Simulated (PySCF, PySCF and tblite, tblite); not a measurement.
# C₆H₆O₂: a path driven as rotation about a bond, and NMR exchange, part 2 of 2

PySCF and tblite. Atoms count from 0. The steps go on from the part before.

## 7. Shieldings, saddle of leg 1: PBE0/pcSseg-1

The job: settings as JSON, then the geometry in Å.

```
{"job": {"kind": "nmr", "xc": "PBE0", "basis": "pcSseg-1", "pop": false}, "charge": 0, "multiplicity": 1}
C     -2.617895     0.228652    -0.357387
C     -1.420313     0.498992     0.160049
C     -0.238470    -0.193037    -0.207731
C      1.048708    -0.418001    -0.124552
O      2.277058    -0.164984     0.355728
C      2.446611     0.844066     1.262135
O      2.428379     0.692122     2.435230
C      0.335558    -1.305231    -1.077612
H     -2.743745    -0.544940    -1.095626
H     -3.498408     0.768835    -0.058693
H     -1.297852     1.276968     0.904286
H      2.665500     1.806975     0.761395
H      0.453141    -1.147938    -2.144888
H      0.161729    -2.342479    -0.812335
```

The log of the run:

```text
coarse grid: 12408 points
cycle   1  E = -381.8568600607  dE =  1.628e+00  |g| = 8.911e-01  |ddm| = 3.620e+00
cycle   2  E = -381.4034907768  dE =  4.534e-01  |g| = 1.768e+00  |ddm| = 1.745e+00
cycle   3  E = -382.0030127221  dE = -5.995e-01  |g| = 2.710e-01  |ddm| = 1.316e+00
cycle   4  E = -382.0157209904  dE = -1.271e-02  |g| = 9.731e-02  |ddm| = 2.726e-01
cycle   5  E = -382.0171549888  dE = -1.434e-03  |g| = 3.531e-02  |ddm| = 8.714e-02
cycle   6  E = -382.0174202130  dE = -2.652e-04  |g| = 1.038e-02  |ddm| = 3.624e-02
cycle   7  E = -382.0174445545  dE = -2.434e-05  |g| = 3.426e-03  |ddm| = 1.380e-02
cycle   8  E = -382.0174469303  dE = -2.376e-06  |g| = 7.124e-04  |ddm| = 3.155e-03
final grid: 121896 points
cycle   9  E = -382.0870368968  dE = -1.553e-05  |g| = 1.339e-02  |ddm| = 3.092e-02
cycle  10  E = -382.0869817632  dE =  5.513e-05  |g| = 2.199e-02  |ddm| = 2.235e-02
cycle  11  E = -382.0870698690  dE = -8.811e-05  |g| = 2.300e-03  |ddm| = 1.416e-02
cycle  12  E = -382.0870709035  dE = -1.035e-06  |g| = 4.597e-04  |ddm| = 1.727e-03
cycle  13  E = -382.0870709381  dE = -3.462e-08  |g| = 1.578e-04  |ddm| = 4.475e-04
cycle  14  E = -382.0870709417  dE = -3.569e-09  |g| = 7.917e-05  |ddm| = 1.816e-04
cycle  15  E = -382.0870709432  dE = -1.476e-09  |g| = 1.548e-05  |ddm| = 9.024e-05
cycle  16  E = -382.0870709432  dE = -6.116e-11  |g| = 3.210e-06  |ddm| = 2.216e-05
converged SCF energy = -382.0870709432

GIAO shielding tensors (ppm)
atom      isotropic    diamagn.    paramagn.     s11        s22        s33       span
  0 C       60.460     254.290    -193.830    -48.849     63.184    167.043    215.892
  1 C       58.629     253.421    -194.792    -60.460     66.744    169.604    230.065
  2 C      100.170     263.543    -163.372      7.272    136.316    156.923    149.651
  3 C       47.463     258.194    -210.732    -66.754     99.369    109.773    176.527
  4 O      102.863     399.693    -296.830     66.528     80.939    161.121     94.593
  5 C       18.192     248.324    -230.131    -99.110     70.732     82.955    182.064
  6 O     -225.086     396.705    -621.791   -591.294   -356.074    272.109    863.402
  7 C      168.419     251.942     -83.522    137.094    148.792    219.372     82.277
  8 H       26.088      31.237      -5.149     22.714     25.062     30.486      7.772
  9 H       26.002      28.927      -2.926     23.647     25.311     29.046      5.399
 10 H       25.067      32.119      -7.053     22.391     23.882     28.928      6.537
 11 H       22.894      27.408      -4.514     19.465     23.026     26.192      6.727
 12 H       29.839      31.597      -1.758     24.822     26.957     37.739     12.917
 13 H       29.792      31.625      -1.832     24.782     26.936     37.658     12.876
```

Run time: 14 s. Hardware: 1 thread of Arm Neoverse V2, shared host; peak memory 0.76 GiB.

This run: HOMO -6.41 eV, LUMO -1.17 eV; dipole 2.10 D.

## 8. Shieldings, end: PBE0/pcSseg-1

The job: settings as JSON, then the geometry in Å.

```
{"job": {"kind": "nmr", "xc": "PBE0", "basis": "pcSseg-1", "pop": false}, "charge": 0, "multiplicity": 1}
C     -2.572958     0.286474    -0.494085
C     -1.396416     0.560814     0.069155
C     -0.218626    -0.177718    -0.210882
C      1.059510    -0.441559    -0.070481
O      2.266876    -0.211906     0.457723
C      2.415699     0.797000     1.333736
O      3.460445     1.055916     1.839350
C      0.343708    -1.339268    -1.015281
H     -2.677826    -0.522131    -1.197262
H     -3.455277     0.858351    -0.268623
H     -1.296999     1.375679     0.775967
H      1.472634     1.346174     1.524695
H      0.503275    -1.227020    -2.081883
H      0.119661    -2.357352    -0.717008
```

The log of the run:

```text
coarse grid: 12408 points
cycle   1  E = -381.8686551004  dE =  1.649e+00  |g| = 8.930e-01  |ddm| = 3.627e+00
cycle   2  E = -381.3715382994  dE =  4.971e-01  |g| = 1.827e+00  |ddm| = 2.134e+00
cycle   3  E = -382.0149006263  dE = -6.434e-01  |g| = 2.691e-01  |ddm| = 1.628e+00
cycle   4  E = -382.0275445256  dE = -1.264e-02  |g| = 9.872e-02  |ddm| = 2.754e-01
cycle   5  E = -382.0290109329  dE = -1.466e-03  |g| = 3.233e-02  |ddm| = 8.138e-02
cycle   6  E = -382.0292302120  dE = -2.193e-04  |g| = 1.056e-02  |ddm| = 3.483e-02
cycle   7  E = -382.0292553281  dE = -2.512e-05  |g| = 3.653e-03  |ddm| = 1.386e-02
cycle   8  E = -382.0292580735  dE = -2.745e-06  |g| = 7.374e-04  |ddm| = 3.334e-03
final grid: 121896 points
cycle   9  E = -382.0986657809  dE = -1.778e-05  |g| = 1.301e-02  |ddm| = 3.226e-02
cycle  10  E = -382.0986143821  dE =  5.140e-05  |g| = 2.117e-02  |ddm| = 2.456e-02
cycle  11  E = -382.0986967838  dE = -8.240e-05  |g| = 2.435e-03  |ddm| = 1.613e-02
cycle  12  E = -382.0986979280  dE = -1.144e-06  |g| = 4.668e-04  |ddm| = 1.857e-03
cycle  13  E = -382.0986979639  dE = -3.587e-08  |g| = 1.594e-04  |ddm| = 4.707e-04
cycle  14  E = -382.0986979676  dE = -3.775e-09  |g| = 8.032e-05  |ddm| = 1.937e-04
cycle  15  E = -382.0986979691  dE = -1.499e-09  |g| = 1.601e-05  |ddm| = 9.009e-05
cycle  16  E = -382.0986979692  dE = -6.526e-11  |g| = 3.741e-06  |ddm| = 2.323e-05
converged SCF energy = -382.0986979692

GIAO shielding tensors (ppm)
atom      isotropic    diamagn.    paramagn.     s11        s22        s33       span
  0 C       57.242     253.820    -196.578    -53.173     58.297    166.602    219.776
  1 C       57.777     253.173    -195.396    -60.097     66.995    166.434    226.530
  2 C       97.774     263.208    -165.433      0.030    134.702    158.592    158.562
  3 C       49.406     257.689    -208.282    -64.316    103.778    108.758    173.074
  4 O       76.753     397.408    -320.655   -113.293    101.454    242.099    355.392
  5 C       23.355     251.678    -228.322    -83.982     62.780     91.269    175.251
  6 O     -153.780     392.870    -546.649   -499.327   -240.078    278.065    777.393
  7 C      169.991     251.134     -81.144    137.244    149.672    223.057     85.813
  8 H       25.902      30.858      -4.957     22.500     24.922     30.283      7.783
  9 H       25.808      28.482      -2.675     23.447     25.170     28.806      5.359
 10 H       24.952      31.264      -6.311     22.365     23.929     28.563      6.199
 11 H       22.998      30.338      -7.340     18.560     23.992     26.442      7.882
 12 H       29.875      31.186      -1.311     24.928     26.816     37.880     12.952
 13 H       29.875      31.184      -1.309     24.922     26.821     37.883     12.961
```

It took 14 s on 1 thread of Arm Neoverse V2, shared host; peak memory 0.76 GiB.

Key values: HOMO -6.67 eV, LUMO -1.45 eV; dipole 3.38 D.

## 9. Barriers, rates and exchange

The job: settings as JSON, then the geometry in Å.

```
{"job": {"smiles": "C=CC1=C(OC=O)C1", "charge": 0, "mult": 1, "motion": "rotation", "what": "ester", "atoms": [5, 4], "drives": [{"terms": [["t", [6, 5, 4, 3], 0.5], ["t", [11, 5, 4, 3], 0.5]], "by": 180, "n": 12}], "study": "path", "level": {"kind": "nmr", "xc": "PBE0", "basis": "pcSseg-1"}, "fields": [60, 100, 600], "first": 3, "seed": 211, "kind": "path"}, "charge": 0, "multiplicity": 1}
C     -2.627640     0.133670    -0.231984
C     -1.416616     0.443347     0.229743
C     -0.232037    -0.192316    -0.218530
C      1.068155    -0.357380    -0.198500
O      2.301089    -0.061163     0.256097
C      2.426984     0.892464     1.187131
O      1.545221     1.530291     1.675555
C      0.348703    -1.245498    -1.149570
H     -2.762215    -0.628205    -0.981686
H     -3.512529     0.630557     0.124166
H     -1.274865     1.207917     0.982640
H      3.496934     0.990865     1.429628
H      0.408575    -1.047727    -2.214477
H      0.229564    -2.297294    -0.912380
```

The log of the run:

```text
stationary points (kcal/mol above the start)
  n  kind          group   xTB      DFT    lowest mode
  0  minimum      Cs       0.00     0.00      62.9
  1  saddle       C1      12.99    11.28    -271.2
  2  minimum      Cs       3.59     3.94      74.0

GFN2-xTB energies: T/K, barrier G, reaction G (kcal/mol), k forward, k back (1/s)
 150.00    12.20     3.34   1.05e-05      0.769
 200.00    12.22     3.30      0.374    1.5e+03
 250.00    12.24     3.25        207   1.44e+05
 298.15    12.28     3.20   1.24e+04   2.77e+06
 350.00    12.33     3.15   2.93e+05    2.7e+07
 400.00    12.38     3.09   2.86e+06    1.4e+08
 500.00    12.52     2.97   7.03e+07    1.4e+09

PBE0/pcSseg-1 + D3(BJ) energies: T/K, barrier G, reaction G (kcal/mol), k forward, k back (1/s)
 150.00    10.49     3.69    0.00328        771
 200.00    10.50     3.65       27.7   2.68e+05
 250.00    10.53     3.60   6.47e+03   9.11e+06
 298.15    10.57     3.55   2.23e+05   8.96e+07
 350.00    10.62     3.50   3.43e+06   5.23e+08
 400.00    10.67     3.44   2.46e+07   1.86e+09
 500.00    10.81     3.32   3.94e+08   1.11e+10
```

Barriers by level (kcal/mol; entropies in cal/(mol K)). Zero-point and thermal terms come from xTB in every row. ΔG‡ leaves symmetry out; the rate counts equivalent paths (a factor of 2); effective ΔG‡, where given, is the barrier that would give that rate by Eyring's equation alone:

```csv
level,ΔE‡,with zero-point,ΔH‡,ΔS‡,ΔG‡ (298 K),ΔE of reaction,k at 298 K (1/s),effective ΔG‡
GFN2-xTB,12.99,12.20,12.01,-0.9,12.28,3.59,1.2e+04,11.87
PBE0/pcSseg-1 + D3(BJ),11.28,10.49,10.29,-0.9,10.57,3.94,2.2e+05,10.16
```

Sites that the driver pairs across this motion, and where their lines would merge (no couplings; faster rotations or exchange between molecules can average them sooner):

```csv
nucleus,sites: shielding (ppm),proton frequency (MHz),spread (Hz),coalescence (K),lines at 298 K
17O,O6: -126.4; O6 (end): -153.8,600,2226,not given,–
17O,O4: 89.8; O4 (end): 76.8,600,1065,not given,–
13C,C2: 90.8; C2 (end): 97.8,600,1052,not given,–
13C,C3: 52.8; C3 (end): 49.4,600,511,not given,–
13C,C1: 55.5; C1 (end): 57.8,600,344,not given,–
1H,H11: 23.52; H11 (end): 23.00,600,310,not given,–
13C,C5: 25.1; C5 (end): 23.4,600,261,not given,–
1H,H10: 24.52; H10 (end): 24.95,600,260,not given,–
```

A dash: the driver gave no coalescence for this row (it judged the minor form too scarce).

Rows that set an atom against itself at the end compare its shielding in the two forms.

Lines of quadrupolar nuclei are broad, so their coalescence could hardly be seen.

## 10. What came out

This closing draws on all 2 parts.

| quantity | value |
| --- | --- |
| barrier (PBE0/pcSseg-1 + D3(BJ)) | ΔE‡ 11.3, ΔG‡(298 K) 10.6 kcal/mol |
| barrier (GFN2-xTB) | ΔE‡ 13.0 kcal/mol |
| rate at 298 K | 2.2e+05 s⁻¹ |
| end of the path | 3.9 kcal/mol from the start |

What this shows: The barrier is 11.3 kcal/mol at the DFT level (xTB: 13.0); with thermal terms and the count of paths the DFT value gives a rate of 2.2e+05 s⁻¹ at 298 K. An error of 1.4 kcal/mol changes that rate tenfold.
